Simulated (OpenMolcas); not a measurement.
# A workflow on F

We compute a series of 9 runs (ROHF/cc-pVDZ, CASSCF(7,4)/cc-pVDZ, CASPT2(7,4)/cc-pVDZ, CASPT2[IPEA 0](7,4)/cc-pVDZ, SC-NEVPT2(7,4)/cc-pVDZ, PC-NEVPT2(7,4)/cc-pVDZ, MC-PDFT[tPBE](7,4)/cc-pVDZ, MC-PDFT[ftPBE](7,4)/cc-pVDZ, and more) of F. 

The calculation is run with OpenMolcas 26.06.

## Step 1: A single-point energy at ROHF/cc-pVDZ (run 1)

Contents of step1.input:

```
>>> EXPORT MOLCAS_PRINT=2

&GATEWAY
 BasLib = $CurrDir
 Coord
 1
 bohr
 F      0.00000000     0.00000000     0.00000000
 Basis = cc-pVDZ
 Group = NoSym

&SEWARD

&SCF
 UHF
 Spin = 2
 PrOrbitals = 0

&RASSCF
 FileOrb = $Project.UnaOrb
 Spin = 2
 Nactel = 1 0 0
 Inactive = 4
 Ras2 = 1
 OutOrbitals = Canonical
 OrbListing = Nothing
```

The basis set cc-pVDZ is read from a file made from the Basis Set Exchange's data (not shown).

Run with:

```
$ export MOLCAS_MEM=1860
$ pymolcas step1.input > step1.log
```

Log:

```text
--- Start Module: gateway ---
[...]
--- Stop Module: gateway /rc=_RC_ALL_IS_WELL_ ---
[...]
      Basis functions           14
[...]
--- Start Module: scf ---
[...]
       Convergence after   9 Iterations
[...]
::    Total SCF energy                                -99.3752403031
[...]
      Total spin, S                                     0.5010024338
[...]
--- Stop Module: scf /rc=_RC_ALL_IS_WELL_ ---
--- Start Module: rasscf ---
[...]
      Number of active orbitals                  1
[...]
      Spin quantum number                      0.5
[...]
      Active orbitals                            1
[...]
      Number of CSFs                             1
[...]
      Number of root(s) required                 1
[...]
      Convergence after  5 iterations
[...]
      printout of CI-coefficients larger than  0.05 for root  1
      energy=     -99.371862
      conf/sym  1     Coeff  Weight
             1  u   1.00000 1.00000
      Natural orbitals and occupation numbers for root  1
      sym 1:   1.000000
      ************************************************************************************************************************
      *                                                    Final results                                                     *
[...]
::    RASSCF root number  1 Total energy:    -99.37186194
[...]
      Total electronic charge=    9.000000
      Total            charge=    0.000000
[...]
      Dipole Moment (debye):
      Origin of the operator (angstrom)=    0.0000    0.0000    0.0000
                   X=  1.7344E-16               Y= -4.2444E-17               Z=  1.4845E-16           Total=  2.3221E-16
      Quadrupole Moment (debye*angstrom):
[...]
--- Stop Module: rasscf /rc=_RC_ALL_IS_WELL_ ---
[...]
```

Wall time 3.9 s (1 thread of AMD EPYC 7R43 (Zen 3), shared host); peak memory 0.37 GiB.

## Step 2: The F atom: a single-point energy at CASSCF(7,4)/cc-pVDZ (run 2)

Contents of step2.input:

```
>>> EXPORT MOLCAS_PRINT=2

&GATEWAY
 BasLib = $CurrDir
 Coord
 1
 bohr
 F      0.00000000     0.00000000     0.00000000
 Basis = cc-pVDZ
 Group = NoSym

&SEWARD

&RASSCF
 FileOrb = $CurrDir/step1.RasOrb
 Spin = 2
 Nactel = 7 0 0
 Inactive = 1
 Ras2 = 4
 OrbListing = Nothing
```

The basis set cc-pVDZ is read from a file made from the Basis Set Exchange's data (not shown).

Run the same way, it converges to -99.37186 Eh (log not shown).

Runs 3 to 5 aren't shown in full; the table further down has their settings and results.

## Step 3: The F atom: a single-point energy at PC-NEVPT2(7,4)/cc-pVDZ (run 6)

Contents of step6.inp:

```
&GATEWAY
  BasLib
  $CurrDir
  Coord
  1
  bohr
  F      0.00000000     0.00000000     0.00000000
  Basis
  cc-pVDZ
  Group
  NoSym

&SEWARD

&RASSCF
  FileOrb
  $CurrDir/step2.RasOrb
  Spin
  2
  Nactel
  7 0 0
  Inactive
  1
  Ras2
  4
  OrbListing
  Nothing

&CASPT2
  PC-NEVPT2
  Frozen
  1
```

The basis set cc-pVDZ is read from a file made from the Basis Set Exchange's data (not shown).

Run the same way, it converges to -99.50013 Eh (log not shown).

Runs 7 to 8 aren't shown in full; the table further down has their settings and results.

## Step 4: The F atom: a single-point energy at MRCI(7,4)/cc-pVDZ (run 9)

Contents of step9.input:

```
&GATEWAY
 BasLib = $CurrDir
 Coord
 1
 bohr
 F      0.00000000     0.00000000     0.00000000
 Basis = cc-pVDZ
 Group = NoSym

&SEWARD

&RASSCF
 FileOrb = $CurrDir/step2.RasOrb
 Spin = 2
 Nactel = 7 0 0
 Inactive = 1
 Ras2 = 4
 OrbListing = Nothing

&MOTRA
 LumOrb
 Frozen = 1

&GUGA
 Electrons = 7
 Spin = 2
 Inactive = 0
 Active = 4
 CIAll = 1

&MRCI
 SDCI
```

The basis set cc-pVDZ is read from a file made from the Basis Set Exchange's data (not shown).

Run with:

```
$ export MOLCAS_MEM=1860
$ pymolcas step9.input > step9.log
```

Log:

```text
--- Start Module: gateway ---
[...]
--- Stop Module: gateway /rc=_RC_ALL_IS_WELL_ ---
[...]
      Basis functions           14
[...]
      Number of active orbitals                  4
[...]
      Spin quantum number                      0.5
[...]
      Active orbitals                            4
[...]
      Number of CSFs                             4
[...]
      Number of root(s) required                 1
[...]
 ###    WARNING: Problems in orbital optimization.                           ###
 ###############################################################################
  Warning: In symmetry  1, orbital p=   2 has diagonal density matrix element D(p,p) close to two. (2 - D(p,p))=  8.881784E-16
[...]
 ###    WARNING: Problems in orbital optimization.                           ###
 ###############################################################################
  Warning: In symmetry  1, orbital p=   2 has diagonal density matrix element D(p,p) close to two. (2 - D(p,p))=  0.000000E+00
[...]
      Convergence after  4 iterations
[...]
      printout of CI-coefficients larger than  0.05 for root  1
      energy=     -99.371862
      conf/sym  1111     Coeff  Weight
             1  222u   1.00000 1.00000
      Natural orbitals and occupation numbers for root  1
      sym 1:   2.000000   2.000000   2.000000   1.000000
      ************************************************************************************************************************
      *                                                    Final results                                                     *
[...]
::    RASSCF root number  1 Total energy:    -99.37186194
[...]
      Dipole Moment (debye):
      Origin of the operator (angstrom)=    0.0000    0.0000    0.0000
                   X=  1.7344E-16               Y= -4.2444E-17               Z=  1.4845E-16           Total=  2.3221E-16
      Quadrupole Moment (debye*angstrom):
[...]
      *** WARNING: Default frozen orbitals is overwritten by user input.
      *** Default values:   1
[...]
--- Start Module: guga ---
[...]
--- Stop Module: guga /rc=_RC_ALL_IS_WELL_ ---
--- Start Module: mrci ---
[...]
       (But an ACPF correction will be computed)
       USE THE DEFAULT ACPF G-VALUE GFAC=  0.28571428571428570
[...]
                      CI ENERGY:   -99.52370419
[...]
                ACPF CORRECTION:    -0.00303996
[...]
      Total electronic charge=    9.000000
      Total            charge=   -0.000000
[...]
     ACPF CORRECTION:     -0.00303996
[...]
  CI State   1     Total energy:    -99.52370419     QDav:     -0.00429030     QACPF:     -0.00303996
[...]
--- Stop Module: mrci /rc=_RC_ALL_IS_WELL_ ---
[...]
```

Run time: 3.3 s. Hardware: 1 thread of AMD EPYC 7R43 (Zen 3), shared host; peak memory 0.37 GiB.

## Step 5: The series

```tsv
run	level	active rule	inactive	energy (Eh)	dipole moment (D) of the reference	wall time
1	ROHF/cc-pVDZ	–	–	-99.371862	0.00	3.9 s
2	CASSCF(7,4)/cc-pVDZ	full valence	1	-99.371862	0.00	2.9 s
3	CASPT2(7,4)/cc-pVDZ	full valence	1	-99.518267	0.00	3.3 s
4	CASPT2[IPEA 0](7,4)/cc-pVDZ	full valence	1	-99.520017	0.00	3.3 s
5	SC-NEVPT2(7,4)/cc-pVDZ	full valence	1	-99.499851	0.00	3.3 s
6	PC-NEVPT2(7,4)/cc-pVDZ	full valence	1	-99.500125	0.00	3.3 s
7	MC-PDFT[tPBE](7,4)/cc-pVDZ	full valence	1	-99.615401	0.00	3.6 s
8	MC-PDFT[ftPBE](7,4)/cc-pVDZ	full valence	1	-99.646141	0.00	3.6 s
9	MRCI(7,4)/cc-pVDZ	full valence	1	-99.523704	0.00	3.3 s
```

## Step 6: Results

| quantity | value |
| --- | --- |
| F atom, run 9: total energy | -99.52370 Eh |
| F atom, run 9: dipole moment (CASSCF density) | 0.00 D |

In words: Below the ROHF energy at the same shape and in the same basis (cc-pVDZ): CASSCF(7,4) +0.0 mEh; CASPT2(7,4) -146.4 mEh; CASPT2[IPEA 0](7,4) -148.2 mEh; SC-NEVPT2(7,4) -128.0 mEh; PC-NEVPT2(7,4) -128.3 mEh; MRCI(7,4) -151.8 mEh. Active-space methods hold only the correlation inside their space unless a perturbation or CI step follows. All runs together took 31 s, the longest 3.9 s.
